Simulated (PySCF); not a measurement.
# GaBr with other numerical set-ups, part 4 of 4

PySCF 2.14.0; each run moves one setting of the base script, with the edits that it forces. Earlier steps stand in the parts before.

### 6 Spin-free X2C on

Variant 4 changes spin-free X2C: off → on.

The input, input.py:

```python
from pyscf import gto, scf
from pyscf.geomopt.geometric_solver import optimize

mol = gto.M(
    atom='Ga 0 0 0; Br 0 0 2.32',
    basis='sto-3g',
    charge=0,
    spin=0,
    verbose=4,
)
mf = scf.RHF(mol)
mf = mf.sfx2c1e()
mf = mf.newton()
mf.kernel()
mol_eq = optimize(mf, maxsteps=30)
print('optimised geometry (angstrom)')
print(mol_eq.tostring('raw'))
print('orbital energies (hartree):', mf.mo_energy[..., max(0, mol.nelec[1]-3):mol.nelec[0]+3].round(4))
```

On the command line:

```bash
python input.py
```

Standard output:

```text
[lines on the frontier levels of each cycle are left out]
[... 15 set-up lines left out, the same as in an earlier log ...]
number of NR pGTOs = 108
number of NR cGTOs = 36
[... 3 set-up lines left out, the same as in an earlier log ...]
******** <class 'pyscf.soscf.newton_ah.SecondOrdersfX2C1eRHF'> ********
method = SecondOrdersfX2C1eRHF
[... 13 set-up lines left out, the same as in an earlier log ...]
******** <class 'pyscf.x2c.sfx2c1e.SpinFreeX2CHelper'> ********
approx = 1e
xuncontract = 1
******** <class 'pyscf.x2c.sfx2c1e.sfX2C1eRHF'> Newton solver flags ********
[... 19 set-up lines left out, the same as in an earlier log ...]
Initial guess E= -4484.6115107548  |g|= 0.320431
macro= 0  E= -4484.67102188397  delta_E= -0.0595111  |g|= 0.123842  3 KF 12 JK
macro= 1  E= -4484.67399047497  delta_E= -0.00296859  |g|= 0.0126942  3 KF 11 JK
macro= 2  E= -4484.67335407831  delta_E= 0.000636397  |g|= 0.00441945  1 KF 8 JK
macro= 3  E= -4484.67579428145  delta_E= -0.0024402  |g|= 0.0511606  2 KF 5 JK
macro= 4  E= -4484.67620068933  delta_E= -0.000406408  |g|= 0.0234923  2 KF 5 JK
macro= 5  E= -4484.67659211463  delta_E= -0.000391425  |g|= 0.0172649  2 KF 5 JK
macro= 6  E= -4484.67664231073  delta_E= -5.01961e-05  |g|= 0.000589927  2 KF 8 JK
macro= 7  E= -4484.67664231897  delta_E= -8.24639e-09  |g|= 3.99996e-05  1 KF 6 JK
macro= 8  E= -4484.67664231897  delta_E= 0  |g|= 6.01503e-07  1 KF 2 JK
Canonicalize SCF orbitals
macro X = 9  E=-4484.67664231897  |g|= 6.01503e-07  total 18 KF 72 JK
converged SCF energy = -4484.67664231897
Create scanner for <class 'pyscf.grad.rhf.Gradients'>
Create scanner for <class 'pyscf.soscf.newton_ah.SecondOrdersfX2C1eRHF'>
input.py

Current date and time:

#|     Arguments passed to driver run_optimizer():      |#
logIni                    <dir>
maxiter                   30
----------------------------------------------------------
Custom engine selected.
Bonds will be generated from interatomic distances less than 1.20 times sum of covalent radii
6 internal coordinates being used (instead of 6 Cartesians)
Internal coordinate system (atoms numbered from 1):
Distance 1-2
Translation-X 1-2
Translation-Y 1-2
Translation-Z 1-2
Rotation-A 1-2
Rotation-B 1-2
Rotation-C 1-2
> ===== Optimization Info: ====
> Job type: Energy minimization
> Maximum number of optimization cycles: 30
> Initial / maximum trust radius (Angstrom): 0.100 / 0.300
> Convergence Criteria:
> Will converge when all 5 criteria are reached:
>  |Delta-E| < 1.00e-06
>  RMS-Grad  < 3.00e-04
>  Max-Grad  < 4.50e-04
>  RMS-Disp  < 1.20e-03
>  Max-Disp  < 1.80e-03
> === End Optimization Info ===

Geometry optimization cycle 1
Cartesian coordinates (Angstrom)
 Atom        New coordinates             dX        dY        dZ
  Ga   0.000000   0.000000   0.000000    0.000000  0.000000  0.000000
  Br   0.000000   0.000000   2.320000    0.000000  0.000000  0.000000

WARN: Mole.unit (angstrom) is changed to Bohr

New geometry
   1 Ga     0.000000000000   0.000000000000   0.000000000000 AA    0.000000000000   0.000000000000   0.000000000000 Bohr
   2 Br     0.000000000000   0.000000000000   2.320000000000 AA    0.000000000000   0.000000000000   4.384164608991 Bohr

******** <class 'pyscf.scf.hf.SecondOrdersfX2C1eRHF_Scanner'> ********
method = SecondOrdersfX2C1eRHF_Scanner
initial guess = minao
damping factor = 0
level_shift factor = 0
DIIS = <class 'pyscf.scf.diis.CDIIS'>
diis_start_cycle = 1
diis_space = 8
diis_damp = 0
SCF conv_tol = 1e-09
SCF conv_tol_grad = None
SCF max_cycles = 50
direct_scf = True
direct_scf_tol = 1e-13

******** <class 'pyscf.x2c.sfx2c1e.SpinFreeX2CHelper'> ********
approx = 1e
xuncontract = 1
******** <class 'pyscf.x2c.sfx2c1e.sfX2C1eRHF'> Newton solver flags ********
SCF tol = 1e-09
conv_tol_grad = None
max. SCF cycles = 50
direct_scf = True
direct_scf_tol = 1e-13
max_cycle_inner = 12
max_stepsize = 0.05
ah_start_tol = 1e+09
ah_level_shift = 0
ah_conv_tol = 1e-12
ah_lindep = 1e-14
ah_start_cycle = 1
ah_max_cycle = 40
ah_grad_trust_region = 2.5
kf_interval = 4
kf_trust_region = 5
canonicalization = True
Set conv_tol_grad to 3.16228e-05
Initial guess E= -4484.67664231897  |g|= 1.1627e-07
macro= 0  E= -4484.67664231897  delta_E= -1.81899e-12  |g|= 1.1627e-07  1 KF 2 JK
Canonicalize SCF orbitals
macro X = 1  E=-4484.67664231897  |g|= 1.1627e-07  total 2 KF 4 JK
converged SCF energy = -4484.67664231897

******** <class 'pyscf.grad.rhf.Gradients_Scanner'> for <class 'pyscf.scf.hf.SecondOrdersfX2C1eRHF_Scanner'> ********
unit = Eh/Bohr
--------------- SecondOrdersfX2C1eRHF_Scanner gradients ---------------
         x                y                z
0 Ga    -0.0000000000     0.0000000000    -0.0474748015
1 Br     0.0000000000    -0.0000000000     0.0474748015
----------------------------------------------
cycle 1: E = -4484.67664232  dE = -4484.68  norm(grad) = 0.0671395
Step    0 : Gradient = 4.747e-02/4.747e-02 (rms/max) Energy = -4484.6766423190
Hessian Eigenvalues: 5.00000e-02 5.00000e-02 5.00000e-02 ... 5.00000e-02 5.00000e-02 1.39554e-01

Geometry optimization cycle 2
Cartesian coordinates (Angstrom)
 Atom        New coordinates             dX        dY        dZ
  Ga   0.000000  -0.000000   0.090011    0.000000 -0.000000  0.090011
  Br  -0.000000   0.000000   2.229989   -0.000000  0.000000 -0.090011
New geometry
   1 Ga     0.000000000087  -0.000000000029   0.090010560318 AA    0.000000000164  -0.000000000054   0.170095307321 Bohr
   2 Br    -0.000000000087   0.000000000029   2.229989439680 AA   -0.000000000164   0.000000000054   4.214069301667 Bohr

******** <class 'pyscf.scf.hf.SecondOrdersfX2C1eRHF_Scanner'> ********
method = SecondOrdersfX2C1eRHF_Scanner
initial guess = minao
damping factor = 0
level_shift factor = 0
DIIS = <class 'pyscf.scf.diis.CDIIS'>
diis_start_cycle = 1
diis_space = 8
diis_damp = 0
SCF conv_tol = 1e-09
SCF conv_tol_grad = None
SCF max_cycles = 50
direct_scf = True
direct_scf_tol = 1e-13

******** <class 'pyscf.x2c.sfx2c1e.SpinFreeX2CHelper'> ********
approx = 1e
xuncontract = 1
******** <class 'pyscf.x2c.sfx2c1e.sfX2C1eRHF'> Newton solver flags ********
SCF tol = 1e-09
conv_tol_grad = None
max. SCF cycles = 50
direct_scf = True
direct_scf_tol = 1e-13
max_cycle_inner = 12
max_stepsize = 0.05
ah_start_tol = 1e+09
ah_level_shift = 0
ah_conv_tol = 1e-12
ah_lindep = 1e-14
ah_start_cycle = 1
ah_max_cycle = 40
ah_grad_trust_region = 2.5
kf_interval = 4
kf_trust_region = 5
canonicalization = True
Set conv_tol_grad to 3.16228e-05
Initial guess E= -4484.68676565902  |g|= 0.0373743
macro= 0  E= -4484.68933547983  delta_E= -0.00256982  |g|= 0.0373743  2 KF 6 JK
macro= 1  E= -4484.68956499366  delta_E= -0.000229514  |g|= 0.00264873  3 KF 10 JK
macro= 2  E= -4484.6895657134  delta_E= -7.19747e-07  |g|= 8.11176e-05  2 KF 9 JK
macro= 3  E= -4484.6895657134  delta_E= 0  |g|= 9.5877e-07  1 KF 2 JK
Canonicalize SCF orbitals
macro X = 4  E=-4484.6895657134  |g|= 9.5877e-07  total 9 KF 32 JK
converged SCF energy = -4484.6895657134

******** <class 'pyscf.grad.rhf.Gradients_Scanner'> for <class 'pyscf.scf.hf.SecondOrdersfX2C1eRHF_Scanner'> ********
unit = Eh/Bohr
--------------- SecondOrdersfX2C1eRHF_Scanner gradients ---------------
         x                y                z
0 Ga     0.0000000000     0.0000000000    -0.0247760397
1 Br    -0.0000000000    -0.0000000000     0.0247760397
----------------------------------------------
cycle 2: E = -4484.68956571  dE = -0.0129234  norm(grad) = 0.0350386
Step    1 : Displace = 9.001e-02/9.001e-02 (rms/max) Trust = 1.000e-01 (=) Grad = 2.478e-02/2.478e-02 (rms/max) E (change) = -4484.6895657134 (-1.292e-02) Quality = 1.600
Hessian Eigenvalues: 5.00000e-02 5.00000e-02 5.00000e-02 ... 5.00000e-02 5.00000e-02 6.67237e-02

Geometry optimization cycle 3
Cartesian coordinates (Angstrom)
 Atom        New coordinates             dX        dY        dZ
  Ga   0.000000  -0.000000   0.188258   -0.000000 -0.000000  0.098248
  Br  -0.000000   0.000000   2.131742    0.000000  0.000000 -0.098248
New geometry
   1 Ga     0.000000000049  -0.000000000099   0.188258440068 AA    0.000000000093  -0.000000000187   0.355756892366 Bohr
   2 Br    -0.000000000049   0.000000000099   2.131741559935 AA   -0.000000000093   0.000000000187   4.028407716630 Bohr

******** <class 'pyscf.scf.hf.SecondOrdersfX2C1eRHF_Scanner'> ********
method = SecondOrdersfX2C1eRHF_Scanner
initial guess = minao
damping factor = 0
level_shift factor = 0
DIIS = <class 'pyscf.scf.diis.CDIIS'>
diis_start_cycle = 1
diis_space = 8
diis_damp = 0
SCF conv_tol = 1e-09
SCF conv_tol_grad = None
SCF max_cycles = 50
direct_scf = True
direct_scf_tol = 1e-13

******** <class 'pyscf.x2c.sfx2c1e.SpinFreeX2CHelper'> ********
approx = 1e
xuncontract = 1
******** <class 'pyscf.x2c.sfx2c1e.sfX2C1eRHF'> Newton solver flags ********
SCF tol = 1e-09
conv_tol_grad = None
max. SCF cycles = 50
direct_scf = True
direct_scf_tol = 1e-13
max_cycle_inner = 12
max_stepsize = 0.05
ah_start_tol = 1e+09
ah_level_shift = 0
ah_conv_tol = 1e-12
ah_lindep = 1e-14
ah_start_cycle = 1
ah_max_cycle = 40
ah_grad_trust_region = 2.5
kf_interval = 4
kf_trust_region = 5
canonicalization = True
Set conv_tol_grad to 3.16228e-05
Initial guess E= -4484.68506879468  |g|= 0.0467296
macro= 0  E= -4484.68685995009  delta_E= -0.00179116  |g|= 0.00523334  3 KF 10 JK
macro= 1  E= -4484.68686190817  delta_E= -1.95808e-06  |g|= 0.000131178  2 KF 8 JK
macro= 2  E= -4484.68686190817  delta_E= 0  |g|= 5.61675e-06  1 KF 2 JK
Canonicalize SCF orbitals
macro X = 3  E=-4484.68686190817  |g|= 5.61675e-06  total 7 KF 24 JK
converged SCF energy = -4484.68686190817

******** <class 'pyscf.grad.rhf.Gradients_Scanner'> for <class 'pyscf.scf.hf.SecondOrdersfX2C1eRHF_Scanner'> ********
unit = Eh/Bohr
--------------- SecondOrdersfX2C1eRHF_Scanner gradients ---------------
         x                y                z
0 Ga    -0.0000000000     0.0000000000     0.0531914891
1 Br     0.0000000000    -0.0000000000    -0.0531914891
----------------------------------------------
cycle 3: E = -4484.68686191  dE = 0.00270381  norm(grad) = 0.0752241
Step    2 : Displace = 9.825e-02/9.825e-02 (rms/max) Trust = 1.414e-01 (+) Grad = 5.319e-02/5.319e-02 (rms/max) E (change) = -4484.6868619082 (+2.704e-03) Quality = -0.588
Hessian Eigenvalues: 5.00000e-02 5.00000e-02 5.00000e-02 ... 5.00000e-02 5.00000e-02 2.09972e-01

Geometry optimization cycle 4
Cartesian coordinates (Angstrom)
 Atom        New coordinates             dX        dY        dZ
  Ga   0.000000  -0.000000   0.139135    0.000000 -0.000000 -0.049124
  Br  -0.000000   0.000000   2.180865   -0.000000  0.000000  0.049124
New geometry
   1 Ga     0.000000000050  -0.000000000103   0.139134500194 AA    0.000000000094  -0.000000000195   0.262926099846 Bohr
   2 Br    -0.000000000050   0.000000000103   2.180865499808 AA   -0.000000000094   0.000000000195   4.121238509151 Bohr

******** <class 'pyscf.scf.hf.SecondOrdersfX2C1eRHF_Scanner'> ********
method = SecondOrdersfX2C1eRHF_Scanner
initial guess = minao
damping factor = 0
level_shift factor = 0
DIIS = <class 'pyscf.scf.diis.CDIIS'>
diis_start_cycle = 1
diis_space = 8
diis_damp = 0
SCF conv_tol = 1e-09
SCF conv_tol_grad = None
SCF max_cycles = 50
direct_scf = True
direct_scf_tol = 1e-13

******** <class 'pyscf.x2c.sfx2c1e.SpinFreeX2CHelper'> ********
approx = 1e
xuncontract = 1
******** <class 'pyscf.x2c.sfx2c1e.sfX2C1eRHF'> Newton solver flags ********
SCF tol = 1e-09
conv_tol_grad = None
max. SCF cycles = 50
direct_scf = True
direct_scf_tol = 1e-13
max_cycle_inner = 12
max_stepsize = 0.05
ah_start_tol = 1e+09
ah_level_shift = 0
ah_conv_tol = 1e-12
ah_lindep = 1e-14
ah_start_cycle = 1
ah_max_cycle = 40
ah_grad_trust_region = 2.5
kf_interval = 4
kf_trust_region = 5
canonicalization = True
Set conv_tol_grad to 3.16228e-05
Initial guess E= -4484.6911549277  |g|= 0.0277283
macro= 0  E= -4484.69174796955  delta_E= -0.000593042  |g|= 0.00420719  3 KF 9 JK
macro= 1  E= -4484.69174855163  delta_E= -5.82083e-07  |g|= 3.15394e-05  2 KF 7 JK
macro= 2  E= -4484.69174855163  delta_E= 9.09495e-13  |g|= 4.40796e-06  1 KF 2 JK
Canonicalize SCF orbitals
macro X = 3  E=-4484.69174855163  |g|= 4.40796e-06  total 7 KF 22 JK
converged SCF energy = -4484.69174855163

******** <class 'pyscf.grad.rhf.Gradients_Scanner'> for <class 'pyscf.scf.hf.SecondOrdersfX2C1eRHF_Scanner'> ********
unit = Eh/Bohr
--------------- SecondOrdersfX2C1eRHF_Scanner gradients ---------------
         x                y                z
0 Ga    -0.0000000000     0.0000000000     0.0038947876
1 Br     0.0000000000    -0.0000000000    -0.0038947876
----------------------------------------------
cycle 4: E = -4484.69174855  dE = -0.00488664  norm(grad) = 0.00550806
Step    3 : Displace = 4.912e-02/4.912e-02 (rms/max) Trust = 4.912e-02 (-) Grad = 3.895e-03/3.895e-03 (rms/max) E (change) = -4484.6917485516 (-4.887e-03) Quality = 0.781
Hessian Eigenvalues: 5.00000e-02 5.00000e-02 5.00000e-02 ... 5.00000e-02 5.00000e-02 2.65519e-01

Geometry optimization cycle 5
Cartesian coordinates (Angstrom)
 Atom        New coordinates             dX        dY        dZ
  Ga   0.000000  -0.000000   0.135253    0.000000  0.000000 -0.003881
  Br  -0.000000   0.000000   2.184747   -0.000000 -0.000000  0.003881
New geometry
   1 Ga     0.000000000064  -0.000000000102   0.135253362022 AA    0.000000000120  -0.000000000193   0.255591811648 Bohr
   2 Br    -0.000000000064   0.000000000102   2.184746637985 AA   -0.000000000120   0.000000000193   4.128572797356 Bohr

******** <class 'pyscf.scf.hf.SecondOrdersfX2C1eRHF_Scanner'> ********
method = SecondOrdersfX2C1eRHF_Scanner
initial guess = minao
damping factor = 0
level_shift factor = 0
DIIS = <class 'pyscf.scf.diis.CDIIS'>
diis_start_cycle = 1
diis_space = 8
diis_damp = 0
SCF conv_tol = 1e-09
SCF conv_tol_grad = None
SCF max_cycles = 50
direct_scf = True
direct_scf_tol = 1e-13

******** <class 'pyscf.x2c.sfx2c1e.SpinFreeX2CHelper'> ********
approx = 1e
xuncontract = 1
******** <class 'pyscf.x2c.sfx2c1e.sfX2C1eRHF'> Newton solver flags ********
SCF tol = 1e-09
conv_tol_grad = None
max. SCF cycles = 50
direct_scf = True
direct_scf_tol = 1e-13
max_cycle_inner = 12
max_stepsize = 0.05
ah_start_tol = 1e+09
ah_level_shift = 0
ah_conv_tol = 1e-12
ah_lindep = 1e-14
ah_start_cycle = 1
ah_max_cycle = 40
ah_grad_trust_region = 2.5
kf_interval = 4
kf_trust_region = 5
canonicalization = True
Set conv_tol_grad to 3.16228e-05
Initial guess E= -4484.69178111203  |g|= 0.00199649
macro= 0  E= -4484.69178444729  delta_E= -3.33526e-06  |g|= 0.000183153  2 KF 8 JK
macro= 1  E= -4484.69178444729  delta_E= -1.81899e-12  |g|= 4.40344e-06  1 KF 2 JK
Canonicalize SCF orbitals
macro X = 2  E=-4484.69178444729  |g|= 4.40344e-06  total 4 KF 13 JK
converged SCF energy = -4484.69178444729

******** <class 'pyscf.grad.rhf.Gradients_Scanner'> for <class 'pyscf.scf.hf.SecondOrdersfX2C1eRHF_Scanner'> ********
unit = Eh/Bohr
--------------- SecondOrdersfX2C1eRHF_Scanner gradients ---------------
         x                y                z
0 Ga    -0.0000000000     0.0000000000     0.0010193086
1 Br     0.0000000000    -0.0000000000    -0.0010193086
----------------------------------------------
cycle 5: E = -4484.69178445  dE = -3.58957e-05  norm(grad) = 0.00144152
Step    4 : Displace = 3.881e-03/3.881e-03 (rms/max) Trust = 6.947e-02 (+) Grad = 1.019e-03/1.019e-03 (rms/max) E (change) = -4484.6917844473 (-3.590e-05) Quality = 1.257
Hessian Eigenvalues: 5.00000e-02 5.00000e-02 5.00000e-02 ... 5.00000e-02 5.00000e-02 1.96030e-01

Geometry optimization cycle 6
Cartesian coordinates (Angstrom)
 Atom        New coordinates             dX        dY        dZ
  Ga   0.000000  -0.000000   0.133878    0.000000 -0.000000 -0.001376
  Br  -0.000000   0.000000   2.186122   -0.000000  0.000000  0.001376
New geometry
   1 Ga     0.000000000076  -0.000000000165   0.133877564280 AA    0.000000000143  -0.000000000312   0.252991930712 Bohr
   2 Br    -0.000000000076   0.000000000165   2.186122435729 AA   -0.000000000143   0.000000000312   4.131172678295 Bohr

******** <class 'pyscf.scf.hf.SecondOrdersfX2C1eRHF_Scanner'> ********
method = SecondOrdersfX2C1eRHF_Scanner
initial guess = minao
damping factor = 0
level_shift factor = 0
DIIS = <class 'pyscf.scf.diis.CDIIS'>
diis_start_cycle = 1
diis_space = 8
diis_damp = 0
SCF conv_tol = 1e-09
SCF conv_tol_grad = None
SCF max_cycles = 50
direct_scf = True
direct_scf_tol = 1e-13

******** <class 'pyscf.x2c.sfx2c1e.SpinFreeX2CHelper'> ********
approx = 1e
xuncontract = 1
******** <class 'pyscf.x2c.sfx2c1e.sfX2C1eRHF'> Newton solver flags ********
SCF tol = 1e-09
conv_tol_grad = None
max. SCF cycles = 50
direct_scf = True
direct_scf_tol = 1e-13
max_cycle_inner = 12
max_stepsize = 0.05
ah_start_tol = 1e+09
ah_level_shift = 0
ah_conv_tol = 1e-12
ah_lindep = 1e-14
ah_start_cycle = 1
ah_max_cycle = 40
ah_grad_trust_region = 2.5
kf_interval = 4
kf_trust_region = 5
canonicalization = True
Set conv_tol_grad to 3.16228e-05
Initial guess E= -4484.69178674804  |g|= 0.000702521
macro= 0  E= -4484.69178716634  delta_E= -4.183e-07  |g|= 6.57908e-05  2 KF 7 JK
macro= 1  E= -4484.69178716635  delta_E= -2.72848e-12  |g|= 8.52401e-06  1 KF 2 JK
Canonicalize SCF orbitals
macro X = 2  E=-4484.69178716635  |g|= 8.52401e-06  total 4 KF 12 JK
converged SCF energy = -4484.69178716635

******** <class 'pyscf.grad.rhf.Gradients_Scanner'> for <class 'pyscf.scf.hf.SecondOrdersfX2C1eRHF_Scanner'> ********
unit = Eh/Bohr
--------------- SecondOrdersfX2C1eRHF_Scanner gradients ---------------
         x                y                z
0 Ga    -0.0000000000     0.0000000000     0.0000290825
1 Br     0.0000000000    -0.0000000000    -0.0000290825
----------------------------------------------
cycle 6: E = -4484.69178717  dE = -2.71906e-06  norm(grad) = 4.11289e-05
Step    5 : Displace = 1.376e-03/1.376e-03 (rms/max) Trust = 9.825e-02 (+) Grad = 2.908e-05/2.908e-05 (rms/max) E (change) = -4484.6917871663 (-2.719e-06) Quality = 1.026
Hessian Eigenvalues: 5.00000e-02 5.00000e-02 5.00000e-02 ... 5.00000e-02 5.00000e-02 1.90437e-01

Geometry optimization cycle 7
Cartesian coordinates (Angstrom)
 Atom        New coordinates             dX        dY        dZ
  Ga   0.000000  -0.000000   0.133837    0.000000 -0.000000 -0.000040
  Br  -0.000000   0.000000   2.186163   -0.000000  0.000000  0.000040
New geometry
   1 Ga     0.000000000127  -0.000000000183   0.133837157704 AA    0.000000000240  -0.000000000345   0.252915573352 Bohr
   2 Br    -0.000000000127   0.000000000183   2.186162842305 AA   -0.000000000240   0.000000000345   4.131249035658 Bohr

******** <class 'pyscf.scf.hf.SecondOrdersfX2C1eRHF_Scanner'> ********
method = SecondOrdersfX2C1eRHF_Scanner
initial guess = minao
damping factor = 0
level_shift factor = 0
DIIS = <class 'pyscf.scf.diis.CDIIS'>
diis_start_cycle = 1
diis_space = 8
diis_damp = 0
SCF conv_tol = 1e-09
SCF conv_tol_grad = None
SCF max_cycles = 50
direct_scf = True
direct_scf_tol = 1e-13

******** <class 'pyscf.x2c.sfx2c1e.SpinFreeX2CHelper'> ********
approx = 1e
xuncontract = 1
******** <class 'pyscf.x2c.sfx2c1e.sfX2C1eRHF'> Newton solver flags ********
SCF tol = 1e-09
conv_tol_grad = None
max. SCF cycles = 50
direct_scf = True
direct_scf_tol = 1e-13
max_cycle_inner = 12
max_stepsize = 0.05
ah_start_tol = 1e+09
ah_level_shift = 0
ah_conv_tol = 1e-12
ah_lindep = 1e-14
ah_start_cycle = 1
ah_max_cycle = 40
ah_grad_trust_region = 2.5
kf_interval = 4
kf_trust_region = 5
canonicalization = True
Set conv_tol_grad to 3.16228e-05
Initial guess E= -4484.69178716861  |g|= 2.03844e-05
macro= 0  E= -4484.69178716894  delta_E= -3.21961e-10  |g|= 2.03844e-05  1 KF 3 JK
Canonicalize SCF orbitals
macro X = 1  E=-4484.69178716894  |g|= 2.03844e-05  total 2 KF 5 JK
converged SCF energy = -4484.69178716894

******** <class 'pyscf.grad.rhf.Gradients_Scanner'> for <class 'pyscf.scf.hf.SecondOrdersfX2C1eRHF_Scanner'> ********
unit = Eh/Bohr
--------------- SecondOrdersfX2C1eRHF_Scanner gradients ---------------
         x                y                z
0 Ga     0.0000000000     0.0000000000    -0.0000005036
1 Br    -0.0000000000    -0.0000000000     0.0000005036
----------------------------------------------
cycle 7: E = -4484.69178717  dE = -2.59115e-09  norm(grad) = 7.12249e-07
Step    6 : Displace = 4.041e-05/4.041e-05 (rms/max) Trust = 1.389e-01 (+) Grad = 5.036e-07/5.036e-07 (rms/max) E (change) = -4484.6917871689 (-2.591e-09) Quality = 1.167
Hessian Eigenvalues: 5.00000e-02 5.00000e-02 5.00000e-02 ... 5.00000e-02 5.00000e-02 1.90437e-01
Converged! =D

    #| If this code has benefited your research, please support us by citing: |#
    #| Wang, L.-P.; Song, C.C. (2016) "Geometry optimization made simple with |#
    #| translation and rotation coordinates", J. Chem, Phys. 144, 214108.     |#
    #|                                     |#
optimised geometry (angstrom)
Ga          0.00000000       -0.00000000        0.13383716
Br         -0.00000000        0.00000000        2.18616284
orbital energies (hartree): [-0.2664 -0.2664 -0.2476  0.1655  0.1655  0.3552]
```

It took 9 s on 1 thread, shared host.

This run: at the starting geometry E(SCF) = -4484.676642 Eh, 9 macro-iterations, optimised bond 2.052 Å in 7 steps; the optimisation lowers the energy by 0.412 eV.

Step by step: (the energy doesn't fall at every step)

```csv
step,energy from step 1 (hartree)
1,0.000000
2,-0.012923
3,-0.010220
4,-0.015106
5,-0.015142
6,-0.015145
7,-0.015145
```

The bond:

```csv
bond,before (Å),after (Å),change (Å)
Ga1–Br2,2.320,2.052,-0.268
```

### 7 Comparison

What follows sums up all 4 parts.

```csv
run,E(SCF) (hartree),from base (eV),cycles,gap (eV),functions,after the SCF
base,-4445.551962,0,6 macro,11.21,36,"bond 2.055 Å, -0.412 eV"
cc-pvdz,-4495.676554,-1363.9596,3 macro,10.17,54,"bond 2.407 Å, -0.039 eV"
Cartesian functions on,-4446.839825,-35.0446,7 macro,11.20,38,"bond 2.046 Å, -0.477 eV"
sbkjc (core potential on),-270.369431,not comparable,6 macro,10.35,39,"bond 2.430 Å, -0.058 eV"
spin-free X2C on,-4484.676642,-1064.6368,9 macro,11.24,36,"bond 2.052 Å, -0.412 eV"
```

SCF columns refer to the geometry typed in the script.

Wall time on 1 thread, shared host, start-up included: base 7.8 s; cc-pvdz 24 s; Cartesian functions on 7 s; sbkjc (core potential on) 6.4 s; spin-free X2C on 9 s.

**Reading.** The largest comparable shift of the SCF energy, -1363.960 eV, comes with the run “cc-pvdz”. cc-pvdz (54 functions) gives an energy 1363.96 eV lower than sto-3g (36). Scalar relativity lowers the total energy by 1064.64 eV, nearly all of it in the inner shells; a basis contracted without relativity catches only part of it. The dearest run is “cc-pvdz”, at 24 s against 7.8 s.
